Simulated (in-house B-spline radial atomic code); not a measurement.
# Hs: density, ELF and screening along the radius

Aim: the shell structure of Hs in the radial density, the electron localisation function and the screened nuclear charge, under several settings.

The numbers are computed with in-house B-spline radial atomic code version 1 (several methods, spin-polarised, as named in each step; spherical all-electron atom at the radial basis limit), except any that are marked as measured or tabulated.

## Step 1: What is computed

* element: hassium (Z = 108)
* charge: 0
* electrons: 108
* configuration: [Rn] 5f14 6d6 7s2
* nucleus: point (non-relativistic runs) or finite (X2C runs)

The outer shells:

[Rn] 5f14 6d6 7s2
```
[Rn] core
5f [↑↓][↑↓][↑↓][↑↓][↑↓][↑↓][↑↓]
6d [↑↓][↑ ][↑ ][↑ ][↑ ]
7s [↑↓]
```

Where spins are not typed, each open shell is filled with up spins first.

## Step 2: LDA (VWN5), non-rel.

Settings, as recorded:

```ini
Z = 108
electrons = 108.0
configuration = [Rn] 5f14 6d6 7s2
hamiltonian = nr
method = lda,vwn
spin_polarised = True
```

Started as:

```
$ python run_scf.py task.json out
```

One command runs all members of the session, one after another, from task.json.

Results of the run (chosen fields of its result record, rounded):

```text
{
  "status": "converged",
  "scf [iteration, energy, orbital gradient]": [
    [1, -37541.8507201, 1.23],
    [2, -37540.2857692, 0.488],
    [3, -37547.0162728, 0.0626],
    [4, -37547.1517558, 0.0189],
    [5, -37547.1448018, 0.0179],
    [6, -37547.1591746, 0.00465],
    [7, -37547.1599783, 0.000204],
    [8, -37547.1599798, 2.23e-05],
    [9, -37547.1599798, 6.96e-06],
    [10, -37547.1599798, 3.28e-07]
  ],
  "energy [hartree]": {"total": -37547.1599798, "kinetic": 37538.4079628, "nuclear": -89060.8817884, "coulomb": 14529.6989919, "xc": -554.385146015},
  "orbitals [hartree, bohr; first row names the columns]": [
    ["name", "occ", "eps", "<r>", "<r^2>", "<1/r>", "r_max", "density_at_nucleus", "spin_orbit_zeta"],
    ["1s up", 1.0, -5147.8528, 0.013991, 0.00026142, 107.39, 0.0092959, 396460.0, "-"],
    ["1s down", 1.0, -5147.8526, 0.013991, 0.00026142, 107.39, 0.0092959, 396460.0, "-"],
    ["2s up", 1.0, -922.57374, 0.058209, 0.0039658, 25.642, 0.050077, 45152.0, "-"],
    ["2s down", 1.0, -922.56892, 0.058209, 0.0039658, 25.642, 0.050076, 45152.0, "-"],
    ["2p up", 3.0, -897.54932, 0.048985, 0.0028986, 25.703, 0.038665, "-", 130.73],
    ["2p down", 3.0, -897.54531, 0.048985, 0.0028986, 25.703, 0.038665, "-", 130.73],
    ["3s up", 1.0, -245.26045, 0.14317, 0.023324, 10.242, 0.13403, 10760.0, "-"],
    ["3s down", 1.0, -245.25812, 0.14317, 0.023324, 10.242, 0.13403, 10760.0, "-"],
    ["3p up", 3.0, -232.52989, 0.13522, 0.021104, 10.219, 0.12512, "-", 30.54],
    ["3p down", 3.0, -232.52771, 0.13521, 0.021104, 10.219, 0.12512, "-", 30.54],
    ["3d up", 5.0, -208.65496, 0.1164, 0.015728, 10.192, 0.096815, "-", 5.2496],
    ["3d down", 5.0, -208.65186, 0.1164, 0.015728, 10.192, 0.096815, "-", 5.2496],
    ["4s up", 1.0, -67.473766, 0.29727, 0.099246, 4.7862, 0.28642, 3085.0, "-"],
    ["4s down", 1.0, -67.470266, 0.29726, 0.099242, 4.7863, 0.28642, 3085.0, "-"],
    ["4p up", 3.0, -61.258417, 0.29435, 0.097989, 4.7215, 0.28187, "-", 8.5061],
    ["4p down", 3.0, -61.254767, 0.29435, 0.097984, 4.7215, 0.28187, "-", 8.5062],
    ["4d up", 5.0, -49.55856, 0.28583, 0.093557, 4.5958, 0.26768, "-", 1.3636],
    ["4d down", 5.0, -49.554433, 0.28582, 0.093553, 4.5959, 0.26769, "-", 1.3636],
    ["5s up", 1.0, -15.74036, 0.58687, 0.38439, 2.3396, 0.56457, 888.2, "-"],
    ["5s down", 1.0, -15.732922, 0.58684, 0.38432, 2.3395, 0.56459, 888.11, "-"],
    ["5p up", 3.0, -13.077489, 0.60266, 0.40705, 2.2556, 0.57444, "-", 2.3303],
    ["5p down", 3.0, -13.069844, 0.60258, 0.40689, 2.2557, 0.57447, "-", 2.3303],
    ["4f up", 7.0, -33.083575, 0.26469, 0.080636, 4.4121, 0.22016, "-", 0.31853],
    ["4f down", 7.0, -33.079729, 0.26468, 0.080631, 4.4122, 0.22016, "-", 0.31854],
    ["5d up", 5.0, -8.261956, 0.64216, 0.46681, 2.0722, 0.5964, "-", 0.32791],
    ["5d down", 5.0, -8.2531561, 0.64185, 0.46625, 2.073, 0.59642, "-", 0.32809],
    ["6s up", 1.0, -2.3799028, 1.2715, 1.802, 1.0216, 1.1673, 178.68, "-"],
    ["6s down", 1.0, -2.3206174, 1.2657, 1.7862, 1.0278, 1.163, 181.63, "-"],
    ["6p up", 3.0, -1.5591693, 1.3976, 2.1912, 0.92297, 1.2523, "-", 0.40134],
    ["6p down", 3.0, -1.4927242, 1.3916, 2.1746, 0.9288, 1.2465, "-", 0.40871],
    ["5f up", 7.0, -2.2299487, 0.76409, 0.68189, 1.6973, 0.64932, "-", 0.05281],
    ["5f down", 7.0, -2.2141454, 0.76131, 0.67608, 1.702, 0.64902, "-", 0.053101],
    ["6d up", 5.0, -0.34275521, 1.9311, 4.3444, 0.66591, 1.5536, "-", 0.031248],
    ["6d down", 1.0, -0.27181943, 1.9767, 4.6118, 0.65694, 1.5484, "-", 0.030657],
    ["7s up", 1.0, -0.18831023, 3.5334, 14.163, 0.35227, 2.9879, 17.961, "-"],
    ["7s down", 1.0, -0.16004839, 3.7407, 15.929, 0.33096, 3.1194, 14.859, "-"]
  ],
  "sum_r [bohr^k]": {"-1": 824.6378, "1": 63.32269, "2": 93.70018},
  "density_at_nucleus [bohr^-3]": 913093.8,
  "spin_density_at_nucleus [bohr^-3]": -0.043,
  "mass_velocity [hartree]": -11844.07,
  "darwin [hartree]": 8248.779,
  "radius_at_0.001 [bohr]": 4.968,
  "radius_enclosing_fraction [bohr]": {"0.5": 0.3313, "0.9": 1.376, "0.99": 3.655},
  "slater [hartree]": {
    "F0(6d up,6d up)": 0.46948,
    "F2(6d up,6d up)": 0.247,
    "F4(6d up,6d up)": 0.1642,
    "F0(6d up,6d down)": 0.46467,
    "F2(6d up,6d down)": 0.24296,
    "F4(6d up,6d down)": 0.16108,
    "F0(6d up,7s up)": 0.30714,
    "G2(6d up,7s up)": 0.060667,
    "F0(6d up,7s down)": 0.29345,
    "F0(6d down,6d down)": 0.45995,
    "F2(6d down,6d down)": 0.23908,
    "F4(6d down,6d down)": 0.1581,
    "F0(6d down,7s up)": 0.30567,
    "F0(6d down,7s down)": 0.29217,
    "G2(6d down,7s down)": 0.057443,
    "F0(7s up,7s up)": 0.25557,
    "F0(7s up,7s down)": 0.24826,
    "F0(7s down,7s down)": 0.24161
  }
}
```

Run time: 0.71 s. Hardware: 1 thread, shared host.

radius_at_0.001 is where the density falls to 0.001 electrons per bohr³.

Fields along the radius, from the same record (one point in 2):

```
r (bohr)  4πr²n (1/bohr)     ELF  screened charge r·V (e)  reduced gradient s  4πr²(n↑−n↓)
 0.00320           58.95  0.9972                    105.4              0.4500     -0.00001
 0.00515           100.7  0.9913                    103.9              0.5105     -0.00005
 0.00829           135.9  0.9509                    101.7              0.6054   -0.0001888
  0.0133           137.7  0.6464                    98.36              0.6724   -0.0003496
  0.0214           138.1  0.3429                    93.56              0.4072     0.002685
  0.0345           193.4  0.6628                    86.72              0.2835      0.03022
  0.0555           193.7  0.5249                    77.64              0.4127       0.1161
  0.0892           198.4  0.5250                    66.18              0.2177       0.1043
   0.143           174.9  0.5003                    52.87              0.3872     0.001987
   0.231           164.5  0.6280                    38.48              0.2078       0.2394
   0.371           76.73  0.3147                    25.67              0.5324      0.08662
   0.597           68.81  0.7078                    14.44              0.2822       0.3786
   0.960           26.13  0.3578                    6.860              0.5361       0.5545
    1.54           11.33  0.6192                    2.644              0.6187        2.710
    2.48           2.868  0.3056                   0.7914              0.9695        1.226
    3.99          0.7234  0.4290                   0.1452               1.404       0.1036
    6.42         0.07723  0.6011                 0.008512               4.017     -0.01074
    10.3        0.001166  0.1608                  0.00008               22.31   -0.0004133
```

## Step 3: PBE, non-rel.

Settings, as recorded:

```ini
Z = 108
electrons = 108.0
configuration = [Rn] 5f14 6d6 7s2
hamiltonian = nr
method = pbe,pbe
spin_polarised = True
```

Results of the run:

```text
{
  "status": "converged",
  "iterations": 10,
  "energy [hartree]": {"total": -37559.2499344, "kinetic": 37552.8592115, "nuclear": -89075.9714343, "coulomb": 14530.417306, "xc": -566.555017567},
  "orbitals [hartree, bohr; first row names the columns]": [
    ["name", "occ", "eps", "<r>"],
    ["1s up", 1.0, -5150.4559, 0.013986],
    ["1s down", 1.0, -5150.456, 0.013986],
    ["2s up", 1.0, -922.92343, 0.058191],
    ["2s down", 1.0, -922.91828, 0.058191],
    ["2p up", 3.0, -897.70834, 0.048978],
    ["2p down", 3.0, -897.70433, 0.048978],
    ["3s up", 1.0, -245.3418, 0.14312],
    ["3s down", 1.0, -245.33991, 0.14312],
    ["3p up", 3.0, -232.55745, 0.13519],
    ["3p down", 3.0, -232.5557, 0.13519],
    ["3d up", 5.0, -208.65886, 0.11639],
    ["3d down", 5.0, -208.65584, 0.11639],
    ["4s up", 1.0, -67.51228, 0.29699],
    ["4s down", 1.0, -67.509443, 0.29698],
    ["4p up", 3.0, -61.274863, 0.29413],
    ["4p down", 3.0, -61.271754, 0.29413],
    ["4d up", 5.0, -49.557349, 0.28567],
    ["4d down", 5.0, -49.553479, 0.28567],
    ["5s up", 1.0, -15.764224, 0.58674],
    ["5s down", 1.0, -15.757308, 0.58677],
    ["5p up", 3.0, -13.092353, 0.60256],
    ["5p down", 3.0, -13.085543, 0.60256],
    ["4f up", 7.0, -33.069405, 0.2646],
    ["4f down", 7.0, -33.065732, 0.26459],
    ["5d up", 5.0, -8.2662905, 0.64201],
    ["5d down", 5.0, -8.2589362, 0.64177],
    ["6s up", 1.0, -2.3723029, 1.2739],
    ["6s down", 1.0, -2.3070862, 1.2662],
    ["6p up", 3.0, -1.5537344, 1.3999],
    ["6p down", 3.0, -1.4789884, 1.392],
    ["5f up", 7.0, -2.2235428, 0.76392],
    ["5f down", 7.0, -2.2094761, 0.76084],
    ["6d up", 5.0, -0.33968961, 1.9267],
    ["6d down", 1.0, -0.25829593, 1.981],
    ["7s up", 1.0, -0.18084338, 3.5615],
    ["7s down", 1.0, -0.15026252, 3.7947]
  ],
  "sum_r [bohr^k]": {"-1": 824.7775, "1": 63.38676, "2": 94.38697}
}
```

Wall time 0.43 s (1 thread, shared host).

The record's radial tables, every 4th point:

| r (bohr) | 4πr²n (1/bohr) | ELF | screened charge r·V (e) | reduced gradient s | 4πr²(n↑−n↓) |
| --- | --- | --- | --- | --- | --- |
| 0.00322 | 59.48 | 0.9972 | 105.4 | 0.4507 | -0.00003 |
| 0.00833 | 136.2 | 0.9499 | 101.6 | 0.6067 | -0.0002689 |
| 0.0216 | 138.7 | 0.3447 | 93.45 | 0.3996 | 0.002454 |
| 0.0559 | 193.1 | 0.5183 | 77.49 | 0.4124 | 0.1172 |
| 0.145 | 172.4 | 0.4843 | 52.47 | 0.3871 | 0.007290 |
| 0.375 | 74.70 | 0.2989 | 25.40 | 0.5238 | 0.09930 |
| 0.970 | 25.46 | 0.3541 | 6.742 | 0.5333 | 0.5865 |
| 2.51 | 2.743 | 0.2976 | 0.7735 | 0.9842 | 1.176 |
| 6.51 | 0.07576 | 0.6214 | 0.008985 | 3.927 | -0.01185 |

## Step 4: Hartree-Fock, non-rel.

Changes to the settings of step 3:

```diff
@@ -4,3 +4,3 @@
 hamiltonian = nr
-method = pbe,pbe
+method = hf
 spin_polarised = True
```

Results of the run:

```text
{
  "status": "converged",
  "iterations": 12,
  "energy [hartree]": {"total": -37554.1300495, "kinetic": 37554.1299693, "nuclear": -89076.5886867, "coulomb": 14529.6724869, "exact_exchange": -561.343819051},
  "orbitals [hartree, bohr; first row names the columns]": [
    ["name", "occ", "eps", "<r>"],
    ["1s up", 1.0, -5180.2295, 0.013986],
    ["1s down", 1.0, -5180.2297, 0.013986],
    ["2s up", 1.0, -935.98091, 0.058173],
    ["2s down", 1.0, -935.97034, 0.058173],
    ["2p up", 3.0, -909.52337, 0.049003],
    ["2p down", 3.0, -909.51277, 0.049003],
    ["3s up", 1.0, -252.08917, 0.14299],
    ["3s down", 1.0, -252.08523, 0.14298],
    ["3p up", 3.0, -238.70817, 0.13519],
    ["3p down", 3.0, -238.70513, 0.13519],
    ["3d up", 5.0, -214.00458, 0.11651],
    ["3d down", 5.0, -213.9979, 0.11651],
    ["4s up", 1.0, -71.148356, 0.29592],
    ["4s down", 1.0, -71.142423, 0.29591],
    ["4p up", 3.0, -64.556731, 0.29329],
    ["4p down", 3.0, -64.54997, 0.29328],
    ["4d up", 5.0, -52.278655, 0.28499],
    ["4d down", 5.0, -52.266057, 0.28502],
    ["5s up", 1.0, -17.570754, 0.58649],
    ["5s down", 1.0, -17.553275, 0.58663],
    ["5p up", 3.0, -14.677875, 0.60284],
    ["5p down", 3.0, -14.659158, 0.60298],
    ["4f up", 7.0, -35.024948, 0.26401],
    ["4f down", 7.0, -35.019742, 0.26399],
    ["5d up", 5.0, -9.4492611, 0.64288],
    ["5d down", 5.0, -9.4238749, 0.64328],
    ["6s up", 1.0, -2.9845528, 1.292],
    ["6s down", 1.0, -2.7978033, 1.2749],
    ["6p up", 3.0, -2.0345722, 1.4185],
    ["6p down", 3.0, -1.7836781, 1.3983],
    ["5f up", 7.0, -2.7831531, 0.76276],
    ["5f down", 7.0, -2.7588694, 0.75609],
    ["6d up", 5.0, -0.5620501, 1.8791],
    ["6d down", 1.0, -0.42569688, 1.9528],
    ["7s up", 1.0, -0.2437633, 3.7336],
    ["7s down", 1.0, -0.19676764, 4.1984]
  ],
  "sum_r [bohr^k]": {"-1": 824.7832, "1": 63.74907, "2": 98.37993}
}
```

Run time: 0.79 s. Hardware: 1 thread, shared host.

The record's radial tables, every 4th point:

| r (bohr) | 4πr²n (1/bohr) | ELF | screened charge r·V (e) | reduced gradient s | 4πr²(n↑−n↓) |
| --- | --- | --- | --- | --- | --- |
| 0.00330 | 61.42 | 0.9971 | 105.3 | 0.4529 | -0.0001177 |
| 0.00862 | 137.6 | 0.9420 | 101.4 | 0.6145 | -0.0006742 |
| 0.0225 | 141.6 | 0.3567 | 92.95 | 0.3680 | 0.001353 |
| 0.0588 | 189.0 | 0.4744 | 76.38 | 0.4039 | 0.1365 |
| 0.154 | 162.6 | 0.4195 | 50.69 | 0.3713 | 0.01840 |
| 0.401 | 65.73 | 0.2401 | 23.76 | 0.4204 | 0.1972 |
| 1.05 | 21.63 | 0.3592 | 5.867 | 0.4985 | 1.070 |
| 2.74 | 1.979 | 0.2381 | 0.6508 | 1.093 | 0.8453 |
| 7.15 | 0.06423 | 0.8603 | 0.008535 | 3.931 | -0.02086 |

## Step 5: LDA (VWN5), X2C

Settings, as recorded:

```ini
Z = 108
electrons = 108.0
configuration = [Rn] 5f14 6d6 7s2
hamiltonian = x2c
method = lda,vwn
spin_polarised = True
nucleus = fermi
rms_radius = 5.966643181944908
mass_number = 269
atomic_mass = 269.133649
speed_of_light = 137.035999084
```

Results of the run:

```text
{
  "status": "converged",
  "iterations": 11,
  "energy [hartree]": {"total": -42591.1027184, "kinetic": 58495.0646583, "nuclear": -115926.480611, "coulomb": 15482.5719062, "xc": -642.258671438},
  "orbitals [hartree, bohr; first row names the columns]": [
    ["name", "occ", "eps", "<r>"],
    ["1s up", 1.0, -6355.0714, 0.0094802],
    ["1s down", 1.0, -6355.0714, 0.0094802],
    ["2s up", 1.0, -1269.5807, 0.042893],
    ["2s down", 1.0, -1269.577, 0.042893],
    ["2p up", 3.0, -993.92722, 0.042433],
    ["2p down", 3.0, -993.92389, 0.042433],
    ["3s up", 1.0, -336.59758, 0.11388],
    ["3s down", 1.0, -336.59592, 0.11388],
    ["3p up", 3.0, -262.38075, 0.12141],
    ["3p down", 3.0, -262.37907, 0.12141],
    ["3d up", 5.0, -207.63552, 0.11314],
    ["3d down", 5.0, -207.6329, 0.11314],
    ["4s up", 1.0, -93.890789, 0.24485],
    ["4s down", 1.0, -93.887746, 0.24485],
    ["4p up", 3.0, -69.678376, 0.26986],
    ["4p down", 3.0, -69.675412, 0.26986],
    ["4d up", 5.0, -49.158909, 0.28097],
    ["4d down", 5.0, -49.155513, 0.28096],
    ["5s up", 1.0, -23.272222, 0.488],
    ["5s down", 1.0, -23.265677, 0.48801],
    ["5p up", 3.0, -15.223848, 0.55641],
    ["5p down", 3.0, -15.217607, 0.5564],
    ["4f up", 7.0, -30.435028, 0.26833],
    ["4f down", 7.0, -30.431847, 0.26832],
    ["5d up", 5.0, -7.9672652, 0.638],
    ["5d down", 5.0, -7.9602143, 0.63772],
    ["6s up", 1.0, -3.8323891, 1.0301],
    ["6s down", 1.0, -3.8005663, 1.0262],
    ["6p up", 3.0, -1.8002133, 1.2877],
    ["6p down", 3.0, -1.7453144, 1.2802],
    ["5f up", 7.0, -1.5714349, 0.80554],
    ["5f down", 7.0, -1.5554774, 0.80155],
    ["6d up", 5.0, -0.22402964, 2.0682],
    ["6d down", 1.0, -0.15626028, 2.1481],
    ["7s up", 1.0, -0.31071418, 2.7461],
    ["7s down", 1.0, -0.25742866, 2.8627]
  ],
  "sum_r [bohr^k]": {"-1": 1158.416, "1": 60.9224, "2": 83.10315}
}
```

Run time: 0.49 s. Hardware: 1 thread, shared host.

The record's radial tables, every 4th point:

```csv
r (bohr),4πr²n (1/bohr),ELF,screened charge r·V (e),reduced gradient s,4πr²(n↑−n↓)
0.00299,176.7,0.9960,104.9,0.7821,-0.00001
0.00757,169.6,0.7981,101.2,0.8344,-0.0006097
0.0191,168.9,0.4572,93.58,0.3089,0.001159
0.0484,185.8,0.4457,79.14,0.4746,0.08874
0.122,189.0,0.5727,56.37,0.4172,-0.01626
0.309,114.5,0.5493,29.65,0.4982,0.003941
0.782,42.56,0.5076,9.270,0.4606,-0.07003
1.98,5.472,0.4207,1.271,0.7507,2.133
5.00,0.1658,0.09838,0.01450,3.404,0.02899
```

## Step 6: The runs side by side

| run | total energy (hartree) | highest level (eV) | radius holding 50 / 90 / 99 % (bohr) | radius at n = 0.001 (bohr) | ELF minima on the full grid (bohr) |
| --- | --- | --- | --- | --- | --- |
| LDA (VWN5), non-rel. | -37547.1600 | -4.355 | 0.331 / 1.38 / 3.65 | 4.97 | 0.021, 0.070, 0.18, 0.37, 0.96, 2.5 |
| PBE, non-rel. | -37559.2499 | -4.089 | 0.331 / 1.38 / 3.67 | 4.98 | 0.022, 0.071, 0.18, 0.38, 0.97, 2.5 |
| Hartree-Fock, non-rel. | -37554.1300 | -5.354 | 0.331 / 1.38 / 3.81 | 5.09 | 0.022, 0.075, 0.15, 0.40, 1.1, 2.7 |
| LDA (VWN5), X2C | -42591.1027 | -4.252 | 0.321 / 1.33 / 3.31 | 4.62 | 0.015, 0.061, 0.15, 0.39, 0.99, 2.0 |

**Reading.** In the first run ELF has 6 minima on the grid, which mark the borders between shells. On the record's full grid the screened charge (r times the electrostatic potential) falls from 107.8 near the nucleus to 0.00 at 13 bohr; far out it tends to the net charge, 0. The radius that holds 99 % of the electrons runs from 3.31 bohr (LDA (VWN5), X2C) to 3.81 bohr (Hartree-Fock, non-rel.). The grid is coarse (about 27 % a step), so the places of minima are rough. For X2C runs ELF uses the non-relativistic kinetic energy density, and the fields carry no picture-change correction.

Members of this set that are not shown: 5 used exact exchange with fractional occupations of an open shell, which is unsound here.
